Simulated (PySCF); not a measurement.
# Ways to converge the SCF of SI⁺ (triplet)

Aim: find out which solver settings change the answer for SI⁺ (triplet).

Program: PySCF 2.14.0. Level of theory: each script names its method and basis. These are calculated values, not measurements.

7 further runs of the same task are left out: 3 for a known fault of the program, 4 that didn't finish.

## Step 1: Starting geometry

SI⁺ (triplet): 2 atoms, charge 1, spin multiplicity 3.

Bond lengths: S1–I2 2.275 Å.

## Step 2: Base script

The input, input.py:

```python
from pyscf import gto, scf, mp

mol = gto.M(
    atom='S 0 0 0; I 0 0 2.275',
    basis='sbkjc',
    ecp={'S': 'sbkjc', 'I': 'sbkjc'},
    charge=1,
    spin=2,
    verbose=4,
)
mf = scf.UHF(mol)
mf.kernel()
mp.MP2(mf).kernel()
mf.dip_moment()
print('orbital energies (hartree):', [e[max(0, n-3):n+3].round(4) for e, n in zip(mf.mo_energy, mol.nelec)])
```

On the command line:

```bash
> OMP_NUM_THREADS=1 python input.py
```

Its log is not repeated here.

Base result: E(SCF) = -20.770457 Eh, 12 cycles, E(MP2) − E(SCF) = -0.05143 Eh, ⟨S²⟩ = 2.037.

The bond length is a typed value, not an optimised one. The dipole of an ion depends on the origin. The triplet is typed in the script; nothing here shows that it is the ground state.

## Step 3: Second-order solver on

Run 1 changes second-order solver: off → on.

Changes to input.py since step 2:

```diff
@@ -11,2 +11,3 @@
 mf = scf.UHF(mol)
+mf = mf.newton()
 mf.kernel()
```

On the command line:

```bash
> OMP_NUM_THREADS=1 python input.py
```

Output:

```text
PySCF version 2.14.0

[INPUT] verbose = 4
[INPUT] num. atoms = 2
[INPUT] num. electrons = 12
[INPUT] charge = 1
[INPUT] spin (= nelec alpha-beta = 2S) = 2
[INPUT] symmetry False subgroup None
[INPUT] Mole.unit = angstrom
[INPUT] Symbol           X                Y                Z      unit          X                Y                Z       unit  Magmom
[INPUT]  1 S      0.000000000000   0.000000000000   0.000000000000 AA    0.000000000000   0.000000000000   0.000000000000 Bohr   0.0
[INPUT]  2 I      0.000000000000   0.000000000000   2.275000000000 AA    0.000000000000   0.000000000000   4.299126933386 Bohr   0.0

nuclear repulsion = 9.76942543236923
number of shells = 8
number of NR pGTOs = 36
number of NR cGTOs = 16
basis = sbkjc
ecp = {'S': 'sbkjc', 'I': 'sbkjc'}

******** <class 'pyscf.soscf.newton_ah.SecondOrderUHF'> ********
method = SecondOrderUHF
initial guess = minao
damping factor = 0
level_shift factor = 0
DIIS = <class 'pyscf.scf.diis.CDIIS'>
diis_start_cycle = 1
diis_space = 8
diis_damp = 0
SCF conv_tol = 1e-09
SCF conv_tol_grad = None
SCF max_cycles = 50
direct_scf = True
direct_scf_tol = 1e-13
number electrons alpha = 7  beta = 5
******** <class 'pyscf.scf.uhf.UHF'> Newton solver flags ********
SCF tol = 1e-09
conv_tol_grad = None
max. SCF cycles = 50
direct_scf = True
direct_scf_tol = 1e-13
max_cycle_inner = 12
max_stepsize = 0.05
ah_start_tol = 1e+09
ah_level_shift = 0
ah_conv_tol = 1e-12
ah_lindep = 1e-14
ah_start_cycle = 1
ah_max_cycle = 40
ah_grad_trust_region = 2.5
kf_interval = 4
kf_trust_region = 5
canonicalization = True
Set conv_tol_grad to 3.16228e-05
[... the frontier-level lines of each cycle are left out ...]

Initial guess E= -20.6703522063269  |g|= 0.299586
macro= 0  E= -20.7613911707472  delta_E= -0.091039  |g|= 0.0400219  3 KF 11 JK
macro= 1  E= -20.770425276407  delta_E= -0.00903411  |g|= 0.00804695  3 KF 9 JK
macro= 2  E= -20.7704567622745  delta_E= -3.14859e-05  |g|= 0.000229091  2 KF 9 JK
macro= 3  E= -20.7704567622795  delta_E= -4.92761e-12  |g|= 6.57596e-06  1 KF 2 JK
Canonicalize SCF orbitals
macro X = 4  E=-20.7704567622795  |g|= 6.57596e-06  total 10 KF 36 JK
converged SCF energy = -20.7704567622795  <S^2> = 2.0371837  2S+1 = 3.0246875

******** <class 'pyscf.mp.ump2.UMP2'> ********
nocc = (np.int64(7), np.int64(5)), nmo = (16, 16)
E(UMP2) = -20.8218864332115  E_corr = -0.0514296709320393
E(SCS-UMP2) = -20.8197207565112  E_corr = -0.0492639942317619
E_corr(same-spin) = -0.0143672433307906
E_corr(oppo-spin) = -0.0370624276012486

WARN: System has nonzero charge 1; the dipole moment is origin-dependent.
Location of origin: [0. 0. 0.]

Dipole moment(X, Y, Z, Debye):  0.00000,  0.00000,  5.52875
orbital energies (hartree): [array([-0.7768, -0.641 , -0.641 , -0.2286,  0.121 ,  0.121 ]), array([-0.7241, -0.647 , -0.647 , -0.2863, -0.2863, -0.199 ])]
```

It took 0.81 s on 1 thread of Arm Neoverse V1, shared host.

This run: E(SCF) = -20.770457 Eh (no change), 4 macro-iterations, E(MP2) − E(SCF) = -0.05143 Eh, ⟨S²⟩ = 2.037.

## Step 4: Damping 0.2

Run 2 changes damping: none → 0.2.

Changes to input.py since step 2:

```diff
@@ -11,2 +11,4 @@
 mf = scf.UHF(mol)
+mf.damp = 0.2
+mf.diis_start_cycle = 8
 mf.kernel()
```

On the command line:

```bash
> OMP_NUM_THREADS=1 python input.py
```

Output:

```text
[... 20 set-up lines left out, the same as in an earlier log ...]
******** <class 'pyscf.scf.uhf.UHF'> ********
method = UHF
[... 1 set-up line left out, the same as in an earlier log ...]
damping factor = 0.2
[... 2 set-up lines left out, the same as in an earlier log ...]
diis_start_cycle = 8
[... 8 set-up lines left out, the same as in an earlier log ...]
Set gradient conv threshold to 3.16228e-05
init E= -20.3675981511345
[... the frontier-level lines of each cycle are left out ...]

cycle= 1 E= -20.6703522063269  delta_E= -0.303  |g|=  0.3  |ddm|= 2.07
cycle= 2 E= -20.7508460427265  delta_E= -0.0805  |g|= 0.105  |ddm|= 0.616
cycle= 3 E= -20.7631484383145  delta_E= -0.0123  |g|= 0.0539  |ddm|= 0.23
cycle= 4 E= -20.7664274604789  delta_E= -0.00328  |g|= 0.0229  |ddm|= 0.108
cycle= 5 E= -20.7677618309852  delta_E= -0.00133  |g|= 0.0183  |ddm|= 0.0494
cycle= 6 E= -20.7685764644906  delta_E= -0.000815  |g|= 0.0136  |ddm|= 0.0387
cycle= 7 E= -20.7691365783527  delta_E= -0.00056  |g|= 0.0116  |ddm|= 0.0298
cycle= 8 E= -20.7696199664543  delta_E= -0.000483  |g|= 0.00922  |ddm|= 0.0318
cycle= 9 E= -20.7699293982059  delta_E= -0.000309  |g|= 0.00744  |ddm|= 0.0253
cycle= 10 E= -20.7704405085455  delta_E= -0.000511  |g|= 0.00204  |ddm|= 0.0969
cycle= 11 E= -20.7704466685844  delta_E= -6.16e-06  |g|= 0.00112  |ddm|= 0.0058
cycle= 12 E= -20.7704533687781  delta_E= -6.7e-06  |g|= 0.000729  |ddm|= 0.00752
cycle= 13 E= -20.7704557440585  delta_E= -2.38e-06  |g|= 0.000501  |ddm|= 0.00969
cycle= 14 E= -20.7704567297237  delta_E= -9.86e-07  |g|= 9.83e-05  |ddm|= 0.00312
cycle= 15 E= -20.7704567623335  delta_E= -3.26e-08  |g|= 5e-06  |ddm|= 0.000705
cycle= 16 E= -20.7704567623684  delta_E= -3.49e-11  |g|= 6.93e-07  |ddm|= 1.6e-05
Extra cycle  E= -20.7704567623697  delta_E= -1.23e-12  |g|= 4.39e-07  |ddm|= 1.72e-06
converged SCF energy = -20.7704567623697  <S^2> = 2.0371756  2S+1 = 3.0246822

******** <class 'pyscf.mp.ump2.UMP2'> ********
nocc = (np.int64(7), np.int64(5)), nmo = (16, 16)
E(UMP2) = -20.8218880763702  E_corr = -0.0514313140005404
E(SCS-UMP2) = -20.8197222591319  E_corr = -0.0492654967622682
E_corr(same-spin) = -0.0143677846596695
E_corr(oppo-spin) = -0.0370635293408708

WARN: System has nonzero charge 1; the dipole moment is origin-dependent.
Location of origin: [0. 0. 0.]

Dipole moment(X, Y, Z, Debye):  0.00000,  0.00000,  5.52880
orbital energies (hartree): [array([-0.7768, -0.641 , -0.641 , -0.2286,  0.121 ,  0.121 ]), array([-0.7241, -0.647 , -0.647 , -0.2863, -0.2863, -0.199 ])]
```

Wall time 0.87 s (1 thread of Arm Neoverse V1, shared host).

This run: E(SCF) = -20.770457 Eh (no change), 16 cycles, E(MP2) − E(SCF) = -0.05143 Eh, ⟨S²⟩ = 2.037.

The script also starts DIIS later, which adds to the count of cycles.

## Step 5: Convergence threshold 1e-05 hartree

Run 3 changes convergence threshold: default → 1e-05 hartree.

Changes to input.py since step 2:

```diff
@@ -11,2 +11,3 @@
 mf = scf.UHF(mol)
+mf.conv_tol = 1e-05
 mf.kernel()
```

On the command line:

```bash
> OMP_NUM_THREADS=1 python input.py
```

Output:

```text
[... 29 set-up lines left out, the same as in an earlier log ...]
SCF conv_tol = 1e-05
[... 5 set-up lines left out, the same as in an earlier log ...]
Set gradient conv threshold to 0.00316228
init E= -20.3675981511345
[... the frontier-level lines of each cycle are left out ...]

cycle= 1 E= -20.6703522063269  delta_E= -0.303  |g|=  0.3  |ddm|= 2.07
cycle= 2 E= -20.7416181116726  delta_E= -0.0713  |g|= 0.15  |ddm|= 0.727
cycle= 3 E= -20.7637533525297  delta_E= -0.0221  |g|= 0.0509  |ddm|= 0.274
cycle= 4 E= -20.7671492447459  delta_E= -0.0034  |g|= 0.0196  |ddm|= 0.0965
cycle= 5 E= -20.7690170629409  delta_E= -0.00187  |g|= 0.0123  |ddm|= 0.0877
cycle= 6 E= -20.7702968097498  delta_E= -0.00128  |g|= 0.00438  |ddm|= 0.11
cycle= 7 E= -20.7704334952834  delta_E= -0.000137  |g|= 0.00167  |ddm|= 0.0426
cycle= 8 E= -20.7704497798911  delta_E= -1.63e-05  |g|= 0.000929  |ddm|= 0.0114
cycle= 9 E= -20.7704567166849  delta_E= -6.94e-06  |g|= 0.000112  |ddm|= 0.0114
Extra cycle  E= -20.7704567384668  delta_E= -2.18e-08  |g|= 6.15e-05  |ddm|= 0.000233
converged SCF energy = -20.7704567384668  <S^2> = 2.0369681  2S+1 = 3.024545

******** <class 'pyscf.mp.ump2.UMP2'> ********
nocc = (np.int64(7), np.int64(5)), nmo = (16, 16)
E(UMP2) = -20.8219042325877  E_corr = -0.0514474941208954
E(SCS-UMP2) = -20.8197386347849  E_corr = -0.0492818963181351
E_corr(same-spin) = -0.0143712653387762
E_corr(oppo-spin) = -0.0370762287821192

WARN: System has nonzero charge 1; the dipole moment is origin-dependent.
Location of origin: [0. 0. 0.]

Dipole moment(X, Y, Z, Debye):  0.00000,  0.00000,  5.52929
orbital energies (hartree): [array([-0.7768, -0.641 , -0.641 , -0.2286,  0.121 ,  0.121 ]), array([-0.7241, -0.647 , -0.647 , -0.2864, -0.2864, -0.199 ])]
```

It took 0.82 s on 1 thread of Arm Neoverse V1, shared host.

This run: E(SCF) = -20.770457 Eh (no change), 9 cycles, E(MP2) − E(SCF) = -0.05145 Eh, ⟨S²⟩ = 2.037.

## Step 6: Point-group symmetry on

Run 4 changes point-group symmetry: off → on.

Changes to input.py since step 2:

```diff
@@ -8,2 +8,3 @@
     spin=2,
+    symmetry=True,
     verbose=4,
```

On the command line:

```bash
> OMP_NUM_THREADS=1 python input.py
```

Output:

```text
[lines on the frontier levels of each cycle are left out]
[... 7 set-up lines left out, the same as in an earlier log ...]
[INPUT] symmetry True subgroup None
[... 6 set-up lines left out, the same as in an earlier log ...]
point group symmetry = Coov
symmetry origin: [0.         0.         3.30222793]
symmetry axis x: [1. 0. 0.]
symmetry axis y: [0. 1. 0.]
symmetry axis z: [0. 0. 1.]
num. orbitals of irrep A1 = 8
num. orbitals of irrep E1x = 4
num. orbitals of irrep E1y = 4
[... 6 set-up lines left out, the same as in an earlier log ...]
******** <class 'pyscf.scf.uhf_symm.SymAdaptedUHF'> ********
method = SymAdaptedUHF
[... 13 set-up lines left out, the same as in an earlier log ...]
Freeze 0 electrons in irreps []
    12 free electrons in irreps A1 E1x E1y
[... 1 set-up line left out, the same as in an earlier log ...]
init E= -20.3675981511345

cycle= 1 E= -20.6703522063269  delta_E= -0.303  |g|=  0.3  |ddm|= 2.07
cycle= 2 E= -20.7416181116726  delta_E= -0.0713  |g|= 0.15  |ddm|= 0.727
cycle= 3 E= -20.7637533525297  delta_E= -0.0221  |g|= 0.0509  |ddm|= 0.274
cycle= 4 E= -20.767149244746  delta_E= -0.0034  |g|= 0.0196  |ddm|= 0.0965
cycle= 5 E= -20.7690170629409  delta_E= -0.00187  |g|= 0.0123  |ddm|= 0.0877
cycle= 6 E= -20.7702968097497  delta_E= -0.00128  |g|= 0.00438  |ddm|= 0.11
cycle= 7 E= -20.7704334952834  delta_E= -0.000137  |g|= 0.00167  |ddm|= 0.0426
cycle= 8 E= -20.7704497798911  delta_E= -1.63e-05  |g|= 0.000929  |ddm|= 0.0114
cycle= 9 E= -20.7704567166849  delta_E= -6.94e-06  |g|= 0.000112  |ddm|= 0.0114
cycle= 10 E= -20.7704567585384  delta_E= -4.19e-08  |g|= 3.15e-05  |ddm|= 0.00101
cycle= 11 E= -20.7704567621106  delta_E= -3.57e-09  |g|= 8.36e-06  |ddm|= 0.000294
cycle= 12 E= -20.7704567623599  delta_E= -2.49e-10  |g|= 1.84e-06  |ddm|= 7.46e-05
Extra cycle  E= -20.7704567623656  delta_E= -5.72e-12  |g|= 8.8e-07  |ddm|= 4.72e-06
converged SCF energy = -20.7704567623656  <S^2> = 2.037178  2S+1 = 3.0246838

******** <class 'pyscf.mp.ump2.UMP2'> ********
nocc = (np.int64(7), np.int64(5)), nmo = (16, 16)
E(UMP2) = -20.8218873046126  E_corr = -0.0514305422469592
E(SCS-UMP2) = -20.8197216024368  E_corr = -0.049264840071135
E_corr(same-spin) = -0.0143674737983262
E_corr(oppo-spin) = -0.037063068448633

WARN: System has nonzero charge 1; the dipole moment is origin-dependent.
Location of origin: [0. 0. 0.]

Dipole moment(X, Y, Z, Debye):  0.00000,  0.00000,  5.52876
orbital energies (hartree): [array([-0.7768, -0.641 , -0.641 , -0.2286,  0.121 ,  0.121 ]), array([-0.7241, -0.647 , -0.647 , -0.2863, -0.2863, -0.199 ])]
```

It took 0.82 s on 1 thread of Arm Neoverse V1, shared host.

Result: E(SCF) = -20.770457 Eh (no change), 12 cycles, E(MP2) − E(SCF) = -0.05143 Eh, ⟨S²⟩ = 2.037.

## Step 7: Comparison

| run | E(SCF) (hartree) | from base (eV) | cycles | gap, α spin (eV) | after the SCF |
| --- | --- | --- | --- | --- | --- |
| base | -20.770457 | 0 | 12 | 11.22 | MP2 correlation -1.399 eV |
| second-order solver on | -20.770457 | 0.0000 | 4 macro | 11.22 | MP2 correlation -1.399 eV |
| damping 0.2 | -20.770457 | 0.0000 | 16 | 11.22 | MP2 correlation -1.400 eV |
| convergence threshold 1e-05 hartree | -20.770457 | 0.0000 | 9 | 11.22 | MP2 correlation -1.400 eV |
| point-group symmetry on | -20.770457 | 0.0000 | 12 | 11.22 | MP2 correlation -1.399 eV |

Wall time on 1 thread of Arm Neoverse V1, shared host, start-up included: base 0.9 s; second-order solver on 0.81 s; damping 0.2 0.87 s; convergence threshold 1e-05 hartree 0.82 s; point-group symmetry on 0.82 s.

Distance from each run's final energy (log10 hartree) by cycle:

| run | cycle 1 | cycle 2 | cycle 3 | cycle 5 | cycle 8 | cycle 12 |
| --- | --- | --- | --- | --- | --- | --- |
| base | -1.0 | -1.5 | -2.2 | -2.8 | -5.2 | < -11 |
| second-order solver on | -2.0 | -4.5 | < -11 | done | done | done |
| damping 0.2 | -1.0 | -1.7 | -2.1 | -2.6 | -3.1 | -5.5 |
| convergence threshold 1e-05 hartree | -1.0 | -1.5 | -2.2 | -2.8 | -5.2 | done |
| point-group symmetry on | -1.0 | -1.5 | -2.2 | -2.8 | -5.2 | < -11 |

In words: With second-order solver on or damping 0.2 or convergence threshold 1e-05 hartree or point-group symmetry on the SCF ends at the base energy. The base needs 12 cycles and the run with damping 0.2 needs 16.
